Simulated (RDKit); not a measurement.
**C5H8N2 (2-ethylimidazole) at 3 levels**

Wanted: a comparison of 3 runs (MMFF94, UFF, extended Hückel) of C5H8N2 (2-ethylimidazole). Input form: a Python script.

The calculation is run with RDKit 2026.09.1.

1 further run of the same task is left out (set aside as unsound or not needed).

**1. The molecule**

C5H8N2: 15 atoms, total charge 0, spin state singlet. SMILES: `CCc1ncc[nH]1`. Geometry: relaxed at GFN2-xTB. This is one conformer, not always the lowest.

Bond lengths: C1–C2 1.531 Å, C2–C3 1.488 Å, C3–N4 1.306 Å, N4–C5 1.359 Å, C5–C6 1.363 Å, C3–N7 1.361 Å, C6–N7 1.369 Å, C1–H8 1.088 Å, C1–H9 1.087 Å, C1–H10 1.087 Å, C2–H11 1.090 Å, C2–H12 1.093 Å, C5–H13 1.071 Å, C6–H14 1.070 Å, N7–H15 1.006 Å. Some angles: C1–C2–C3 111.1°, C2–C3–N4 126.1°, C2–C3–N7 123.0°, N4–C3–N7 110.9°, C3–N4–C5 106.3°, N4–C5–C6 110.1°, C5–C6–N7 105.6°, C3–N7–C6 107.1°, C1–C2–H11 109.4°, C1–C2–H12 109.8°.

**2. The energy at MMFF94 (run 1)**

Input file mol.sdf:

```

     RDKit          3D

 15 15  0  0  0  0  0  0  0  0999 V2000
    0.2249   -0.8434    1.9815 C   0  0  0  0  0  0  0  0  0  0  0  0
    0.7047   -1.1104    0.5526 C   0  0  0  0  0  0  0  0  0  0  0  0
    0.2877   -0.0163   -0.3651 C   0  0  0  0  0  0  0  0  0  0  0  0
    0.9963    1.0342   -0.6804 N   0  0  0  0  0  0  0  0  0  0  0  0
    0.2205    1.7853   -1.5063 C   0  0  0  0  0  0  0  0  0  0  0  0
   -0.9846    1.1786   -1.6966 C   0  0  0  0  0  0  0  0  0  0  0  0
   -0.9353    0.0254   -0.9608 N   0  0  0  0  0  0  0  0  0  0  0  0
   -0.8612   -0.7855    2.0213 H   0  0  0  0  0  0  0  0  0  0  0  0
    0.6331    0.0985    2.3377 H   0  0  0  0  0  0  0  0  0  0  0  0
    0.5531   -1.6401    2.6447 H   0  0  0  0  0  0  0  0  0  0  0  0
    1.7929   -1.1672    0.5404 H   0  0  0  0  0  0  0  0  0  0  0  0
    0.2989   -2.0612    0.1975 H   0  0  0  0  0  0  0  0  0  0  0  0
    0.5820    2.7097   -1.9088 H   0  0  0  0  0  0  0  0  0  0  0  0
   -1.8450    1.4529   -2.2713 H   0  0  0  0  0  0  0  0  0  0  0  0
   -1.6680   -0.6606   -0.8862 H   0  0  0  0  0  0  0  0  0  0  0  0
  2  1  1  0
  3  2  1  0
  4  3  2  0
  5  4  1  0
  6  5  2  0
  7  6  1  0
  7  3  1  0
  8  1  1  0
  9  1  1  0
 10  1  1  0
 11  2  1  0
 12  2  1  0
 13  5  1  0
 14  6  1  0
 15  7  1  0
M  END
$$$$
```

Input file job.py:

```python
# MMFF94 energy with RDKit
import json
import numpy as np
from rdkit import Chem
from rdkit.Chem import AllChem

m = Chem.MolFromMolFile("mol.sdf", removeHs=False)
symbols = [a.GetSymbol() for a in m.GetAtoms()]
start = m.GetConformer().GetPositions().copy()

props = AllChem.MMFFGetMoleculeProperties(m, mmffVariant="MMFF94")
ff = AllChem.MMFFGetMoleculeForceField(m, props)
e = ff.CalcEnergy()
g = np.array(ff.CalcGrad()).reshape(-1, 3)
print(f"MMFF94 energy {e:.5f} kcal/mol, gradient norm {np.linalg.norm(g):.4f} kcal/mol/angstrom")
print("atom  type  charge   gradient")
for i, a in enumerate(symbols):
    print(f"{a:<2}{i + 1:<3} {props.GetMMFFAtomType(i):4d} {props.GetMMFFPartialCharge(i):8.4f}  " + " ".join(f"{c:9.4f}" for c in g[i]))
names = ["Bond", "Angle", "StretchBend", "Oop", "Torsion", "VdW", "Ele"]
terms = []
for name in names:
    for other in names:
        getattr(props, f"SetMMFF{other}Term")(other == name)
    terms.append(AllChem.MMFFGetMoleculeForceField(m, props).CalcEnergy())
    print(f"{name:<12} {terms[-1]:11.5f} kcal/mol")
json.dump(dict(symbols=symbols, start=start.tolist(), energy=e, gradient=g.tolist(), charges_other=[props.GetMMFFPartialCharge(i) for i in range(len(symbols))], atom_types=[str(props.GetMMFFAtomType(i)) for i in range(len(symbols))], energy_term_names=names, energy_terms=terms), open("results.json", "w"))
```

Run with:

```bash
$ python job.py
```

What it wrote:

```text
MMFF94 energy -1.56867 kcal/mol, gradient norm 33.7399 kcal/mol/angstrom
atom  type  charge   gradient
C 1      1   0.0000    -4.2074    2.6142   12.1119
C 2      1   0.1800     7.1341   -3.4426   -3.4938
C 3     63   0.0065     0.0750    8.7689   -9.3469
N 4     66  -0.5653   -13.2303   -7.2362   -1.3119
C 5     64   0.0772    -3.7640    2.2505   -2.6385
C 6     63  -0.3016     5.6315    4.9656   -0.1998
N 7     39   0.0332     3.6889   -6.4694    7.6204
H 8      5   0.0000     4.5582   -0.5548   -1.0294
H 9      5   0.0000    -1.1152   -4.9181   -4.2771
H 10     5   0.0000    -1.4895    3.2718   -2.9867
H 11     5   0.0000    -3.9824    3.8390   -0.8281
H 12     5   0.0000    -1.5198    2.6859   -0.2818
H 13     5   0.1500    -1.1652   -8.0511    4.3552
H 14     5   0.1500     6.9225   -1.4156    4.0377
H 15    23   0.2700     2.4635    3.6919   -1.7310
Bond             0.54587 kcal/mol
Angle            0.82102 kcal/mol
StretchBend     -0.06929 kcal/mol
Oop              0.00934 kcal/mol
Torsion         -3.29133 kcal/mol
VdW              1.95724 kcal/mol
Ele             -1.54152 kcal/mol
```

Run time: 0.16 s. Hardware: 1 thread of Arm Neoverse V2, shared host.

**3. The energy at UFF (run 2)**

Input file mol.xyz:

```xyz
15

C      0.224870    -0.843350     1.981530
C      0.704670    -1.110360     0.552620
C      0.287700    -0.016310    -0.365080
N      0.996330     1.034220    -0.680450
C      0.220490     1.785300    -1.506320
C     -0.984640     1.178570    -1.696650
N     -0.935290     0.025390    -0.960830
H     -0.861230    -0.785530     2.021260
H      0.633110     0.098520     2.337660
H      0.553090    -1.640070     2.644680
H      1.792940    -1.167250     0.540440
H      0.298940    -2.061190     0.197510
H      0.582050     2.709720    -1.908840
H     -1.845040     1.452920    -2.271290
H     -1.667990    -0.660570    -0.886240
```

Input file run.py:

```python
import json
import numpy as np
from rdkit import Chem
from rdkit.Chem import AllChem
from rdkit.Chem import rdDetermineBonds

molecule = Chem.MolFromXYZFile("mol.xyz")
rdDetermineBonds.DetermineBonds(molecule, charge=0)
print("perceived SMILES:", Chem.MolToSmiles(Chem.RemoveHs(molecule)))
symbols = [a.GetSymbol() for a in molecule.GetAtoms()]
start = molecule.GetConformer().GetPositions().copy()

ff = AllChem.UFFGetMoleculeForceField(molecule)
e = ff.CalcEnergy()
g = np.array(ff.CalcGrad()).reshape(-1, 3)
print(f"UFF energy {e:.5f} kcal/mol, gradient norm {np.linalg.norm(g):.4f} kcal/mol/angstrom")
json.dump(dict(symbols=symbols, start=start.tolist(), energy=e, gradient=g.tolist()), open("results.json", "w"))
```

Run with:

```bash
$ python run.py
```

What it wrote:

```text
perceived SMILES: CCc1ncc[nH]1
UFF energy 43.30083 kcal/mol, gradient norm 155.2130 kcal/mol/angstrom
```

It took 0.16 s on 1 thread of Arm Neoverse V2, shared host.

**4. The charge distribution at extended Hückel (run 3)**

mol.xyz is that of step 3.

Input file job.py:

```python
import json
import numpy as np
from rdkit import Chem
from rdkit.Chem import AllChem
from rdkit.Chem import rdDetermineBonds
from rdkit.Chem import rdEHTTools

molecule = Chem.MolFromXYZFile("mol.xyz")
symbols = [a.GetSymbol() for a in molecule.GetAtoms()]
start = molecule.GetConformer().GetPositions().copy()

ok, res = rdEHTTools.RunMol(molecule, keepOverlapAndHamiltonianMatrices=True)
if not ok:
    raise RuntimeError("the extended Hueckel run failed")
eps = np.array(res.GetOrbitalEnergies())
nel = res.numElectrons
homo = (nel + 1) // 2 - 1
print(f"{res.numOrbitals} orbitals, {nel} valence electrons, sum of one-electron energies {res.totalEnergy:.4f} eV")
for i in range(max(0, homo - 3), min(len(eps), homo + 6)):
    print(f"{i + 1:4d} {eps[i]:10.4f} eV", "(HOMO)" if i == homo else "(LUMO)" if i == homo + 1 else "")
q = np.array(res.GetAtomicCharges())
print("Mulliken charges:", " ".join(f"{a}{i + 1}={c:+.3f}" for i, (a, c) in enumerate(zip(symbols, q))))
op = res.GetReducedOverlapPopulationMatrix()
pairs = [(k, i, op[i * (i + 1) // 2 + k]) for i in range(len(symbols)) for k in range(i) if abs(op[i * (i + 1) // 2 + k]) > 0.1]
print("reduced overlap populations above 0.1")
for k, i, p in pairs:
    print(f"  {symbols[k]}{k + 1}-{symbols[i]}{i + 1} {p:7.3f}")
json.dump(dict(symbols=symbols, start=start.tolist(), energy=res.totalEnergy * 23.060548, homo=eps[homo], lumo=eps[homo + 1] if homo + 1 < len(eps) else None, orbital_energies=eps.round(4).tolist(), charges_mulliken=q.tolist(), bond_orders=[[k + 1, i + 1, round(p, 4)] for k, i, p in pairs], nel=nel), open("results.json", "w"))
```

Run with:

```bash
$ python job.py
```

What it wrote:

```text
36 orbitals, 38 valence electrons, sum of one-electron energies -692.8031 eV
  16   -13.6749 eV
  17   -13.6291 eV
  18   -13.0083 eV
  19   -12.0110 eV (HOMO)
  20    -7.5650 eV (LUMO)
  21    -6.9732 eV
  22     2.7331 eV
  23     2.9850 eV
  24     3.6639 eV
Mulliken charges: C1=-0.047 C2=-0.011 C3=+0.651 N4=-0.969 C5=+0.121 C6=+0.072 N7=-0.214 H8=+0.021 H9=+0.021 H10=+0.021 H11=+0.020 H12=+0.020 H13=+0.034 H14=+0.046 H15=+0.214
reduced overlap populations above 0.1
  C1-C2   0.724
  C2-C3   0.832
  C3-N4   1.035
  C3-C5  -0.172
  N4-C5   0.849
  C3-C6  -0.143
  N4-C6  -0.120
  C5-C6   1.222
  C3-N7   0.962
  C5-N7  -0.114
  C6-N7   0.857
  C1-H8   0.793
  C1-H9   0.795
  C1-H10   0.792
  C2-H11   0.792
  C2-H12   0.789
  C5-H13   0.806
  C6-H14   0.805
  N7-H15   0.735
```

It took 0.16 s on 1 thread of Arm Neoverse V2, shared host.

Atomic charges (e):

```tsv
atom	Mulliken
C1	-0.047
C2	-0.011
C3	+0.651
N4	-0.969
C5	+0.121
C6	+0.072
N7	-0.214
H8	+0.021
H9	+0.021
H10	+0.021
H11	+0.020
H12	+0.020
H13	+0.034
H14	+0.046
H15	+0.214
```

**5. All runs side by side**

```tsv
run	level	task	energy (Eh)	largest force (eV/Å)	wall time
1	MMFF94	energy	-0.002500	0.656	0.16 s
2	UFF	energy	0.069004	3.718	0.16 s
3	extended Hückel	properties	-25.460043	–	0.16 s
```

**6. What came out**

| quantity | value |
| --- | --- |
| run 3: sum of orbital energies | -25.46004 Eh |
| run 3: HOMO energy | -12.01 eV |
| run 3: LUMO energy | -7.57 eV |
| run 3: HOMO–LUMO gap | 4.45 eV |

What this shows: Force-field and semi-empirical energies have zeros of their own, so their totals don't compare. All runs together took 0.48 s, the longest 0.16 s.
